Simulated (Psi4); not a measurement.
# OMP2/def2-SVP (core potential, density fitting for correlation) run of SnCl4 (tin tetrachloride)

Aim: the energy change on altering one bond length of SnCl4 (tin tetrachloride) at OMP2/def2-SVP (core potential, density fitting for correlation), from 2 runs. 

The calculation is run with Psi4 1.11.

2 further runs of the same task are left out: 1 that didn't finish, 1 set aside as unsound or not needed.

## 1. The molecule

The species is SnCl4 (5 atoms), meant as a singlet with charge 0. As SMILES, `[Cl][Sn]([Cl])([Cl])[Cl]`. The shape is that of a PBE0-D4/def2-TZVP optimisation.

Bond lengths: Cl1–Sn2 2.287 Å, Sn2–Cl3 2.287 Å, Sn2–Cl4 2.287 Å, Sn2–Cl5 2.287 Å. Angles: Cl1–Sn2–Cl3 109.5°, Cl1–Sn2–Cl4 109.5°, Cl1–Sn2–Cl5 109.5°, Cl3–Sn2–Cl4 109.5°, Cl3–Sn2–Cl5 109.5°, Cl4–Sn2–Cl5 109.5°.

## 2. A single-point energy at OMP2/def2-SVP (core potential, density fitting for correlation)

Input file input.inp:

```
memory 2.2 GB

molecule {
  0 1
  Cl    -1.096620    -0.161700     2.000940
  Sn    -0.000010     0.000000    -0.000030
  Cl     1.898840    -1.273760     0.066050
  Cl    -1.361990    -0.748170    -1.678550
  Cl     0.559780     2.183620    -0.388420
  symmetry c1
}

set reference rhf
set puream true
set e_convergence 1e-09
set d_convergence 1e-08
set scf_type pk
set num_frozen_docc 24

energy('omp2/def2-SVP')
print_variables()
```

Command:

```
psi4 -n 1 input.inp input.out
```

input.out:

```text
[...]
    !!!  WARNING: ECP capability is in beta. Please check occupations closely.  !!!
[...]
  Running in c1 symmetry.
[...]
  Nuclear repulsion =  591.733398551291884
[...]
  Multiplicity = 1
[...]
  Nalpha       = 45
  Nbeta        = 45
[...]
    Number of basis functions: 98
[...]
   @RHF iter   1: -2050.88761742287988   -1.61064e+00   3.10407e-03 DIIS/ADIIS
[...]
   @RHF iter  10: -2050.94866362596804   -1.50067e-11   9.76753e-09 DIIS
[...]
    Orbital Energies [Eh]
    ---------------------
    Doubly Occupied:
       1A   -104.821419     2A   -104.821359     3A   -104.821354
       4A   -104.821350     5A    -10.584060     6A    -10.584053
       7A    -10.584050     8A    -10.584046     9A     -8.058629
      10A     -8.058619    11A     -8.058614    12A     -8.058610
      13A     -8.055692    14A     -8.055691    15A     -8.055686
      16A     -8.055680    17A     -8.055678    18A     -8.055675
      19A     -8.055672    20A     -8.055671    21A     -5.990229
      22A     -4.180926    23A     -4.180925    24A     -4.180925
      25A     -1.454529    26A     -1.454527    27A     -1.454526
      28A     -1.445380    29A     -1.445380    30A     -1.133677
      31A     -1.096116    32A     -1.096107    33A     -1.096103
      34A     -0.688529    35A     -0.557747    36A     -0.557743
[...]
  @RHF Final Energy: -2050.94866362596804
   => Energetics <=
    Nuclear Repulsion Energy =            591.7333985512918844
    One-Electron Energy =               -4095.7915331991644052
    Two-Electron Energy =                1453.1094710219047101
    Total Energy =                      -2050.9486636259680381
[...]
 Multipole Moments:
 ------------------------------------------------------------------------------------
     Multipole            Electronic (a.u.)      Nuclear  (a.u.)        Total (a.u.)
 ------------------------------------------------------------------------------------
 L = 1.  Multiply by 2.5417464519 to convert [e a0] to [Debye]
 Dipole X            :         -0.0005226            0.0004616           -0.0000611
 Dipole Y            :          0.0000918           -0.0000923           -0.0000005
 Dipole Z            :         -0.0014738            0.0012924           -0.0001814
 Magnitude           :                                                    0.0001914
[...]
	Warning: cc_lambda option is changed to TRUE
	For this residual convergence, default PCG convergence is:     1.00e-07
[...]
	DF-MP2 Total Energy (a.u.)         : -2051.57195019421761
[...]
	DF-MP2 Total Energy (a.u.)         : -2051.57904987834809
[...]
	DF-OMP2 Total Energy (a.u.)        : -2051.57904987834763
[...]
```

Run time: 50 s. Hardware: 1 thread of Intel Xeon 6975P-C (Granite Rapids), shared host; peak memory 0.42 GiB.

## 3. The distorted shape at the same level

Input file cl4sn.xyz:

```xyz
5
Cl4Sn
Cl    -0.415626     0.212387     2.840205
Sn     0.680984     0.374087     0.839235
Cl     2.579834    -0.899673     0.905315
Cl    -1.361990    -0.748170    -1.678550
Cl     1.240774     2.557707     0.450845
```

Input file run.py:

```python
import numpy as np
from ase.calculators.psi4 import Psi4
from ase.io import read

a = read('cl4sn.xyz')
calc = Psi4(atoms=a, method='omp2', basis='def2-SVP', memory='2200MB', num_threads=1, charge=0, multiplicity=1, label='psi4-calc', reference='rhf')
calc.psi4.set_options({'puream': True, 'e_convergence': 1e-09, 'd_convergence': 1e-08, 'scf_type': 'pk', 'num_frozen_docc': 24})
a.calc = calc

print(f'energy: {a.get_potential_energy():.6f} eV')
```

Command:

```
python run.py
```

psi4-calc.dat:

```text
[...]
    !!!  WARNING: ECP capability is in beta. Please check occupations closely.  !!!
[...]
  Running in c1 symmetry.
[...]
  Nuclear repulsion =  537.359501363534491
[...]
  Multiplicity = 1
[...]
  Nalpha       = 45
  Nbeta        = 45
[...]
    Number of basis functions: 98
[...]
   @RHF iter   1: -2050.67960874749588   -1.80414e+00   4.06533e-03 ADIIS/DIIS
[...]
   @RHF iter  12: -2050.83005850272821   -1.09139e-11   9.41048e-09 DIIS
[...]
    Orbital Energies [Eh]
    ---------------------
    Doubly Occupied:
       1A   -104.854597     2A   -104.854546     3A   -104.854543
       4A   -104.743743     5A    -10.616744     6A    -10.616742
       7A    -10.616738     8A    -10.500243     9A     -8.091266
      10A     -8.091260    11A     -8.091256    12A     -8.088163
      13A     -8.088155    14A     -8.088152    15A     -8.088100
      16A     -8.088097    17A     -8.088093    18A     -7.974767
      19A     -7.972167    20A     -7.972167    21A     -6.028267
      22A     -4.218788    23A     -4.217823    24A     -4.217822
      25A     -1.490084    26A     -1.490083    27A     -1.484809
      28A     -1.481581    29A     -1.481581    30A     -1.152906
      31A     -1.124499    32A     -1.124494    33A     -0.984869
      34A     -0.702116    35A     -0.575831    36A     -0.575829
[...]
  @RHF Final Energy: -2050.83005850272821
   => Energetics <=
    Nuclear Repulsion Energy =            537.3595013635344912
    One-Electron Energy =               -3986.2859165021945955
    Two-Electron Energy =                1398.0963566359318975
    Total Energy =                      -2050.8300585027282068
[...]
 Multipole Moments:
 ------------------------------------------------------------------------------------
     Multipole            Electronic (a.u.)      Nuclear  (a.u.)        Total (a.u.)
 ------------------------------------------------------------------------------------
 L = 1.  Multiply by 2.5417464519 to convert [e a0] to [Debye]
 Dipole X            :          7.4225173           -6.2860513            1.1364659
 Dipole Y            :          4.0777474           -3.4534308            0.6243166
 Dipole Z            :          9.1467817           -7.7462799            1.4005018
 Magnitude           :                                                    1.9085941
[...]
	Warning: cc_lambda option is changed to TRUE
	For this residual convergence, default PCG convergence is:     1.00e-07
[...]
	DF-MP2 Total Energy (a.u.)         : -2051.46306128843389
[...]
	DF-MP2 Total Energy (a.u.)         : -2051.47385172776603
[...]
	DF-OMP2 Total Energy (a.u.)        : -2051.47385172783288
[...]
```

On the terminal:

```text
energy: -55823.446898 eV
```

It took 60 s on 1 thread of Intel Xeon 6975P-C (Granite Rapids), shared host; peak memory 0.42 GiB.

## 4. What came out

At OMP2/def2-SVP (core potential, density fitting for correlation), 24 core orbitals frozen:

| quantity | value |
| --- | --- |
| first shape: total energy | -2051.57905 Eh |
| first shape: HOMO energy (Hartree–Fock orbitals) | -13.10 eV |
| first shape: LUMO energy (Hartree–Fock orbitals) | 0.82 eV |
| first shape: HOMO–LUMO gap (Hartree–Fock orbitals) | 13.91 eV |
| first shape: correlation energy (24 core orbitals frozen) | -630.4 mEh |
| distorted shape: total energy | -2051.47385 Eh |
| distorted shape: HOMO energy (Hartree–Fock orbitals) | -10.41 eV |
| distorted shape: LUMO energy (Hartree–Fock orbitals) | -2.66 eV |
| distorted shape: HOMO–LUMO gap (Hartree–Fock orbitals) | 7.74 eV |
| distorted shape: correlation energy (24 core orbitals frozen) | -643.8 mEh |
| energy change with the Sn2–Cl4 bond stretched from 2.287 to 3.431 Å | 2.863 eV |

What this shows: With the Sn2–Cl4 bond stretched from 2.287 to 3.431 Å the energy rises by 2.86 eV (66 kcal/mol). The first shape isn't relaxed at this level, so the change isn't measured from a minimum. A restricted reference can't describe the breaking bond well at this length.
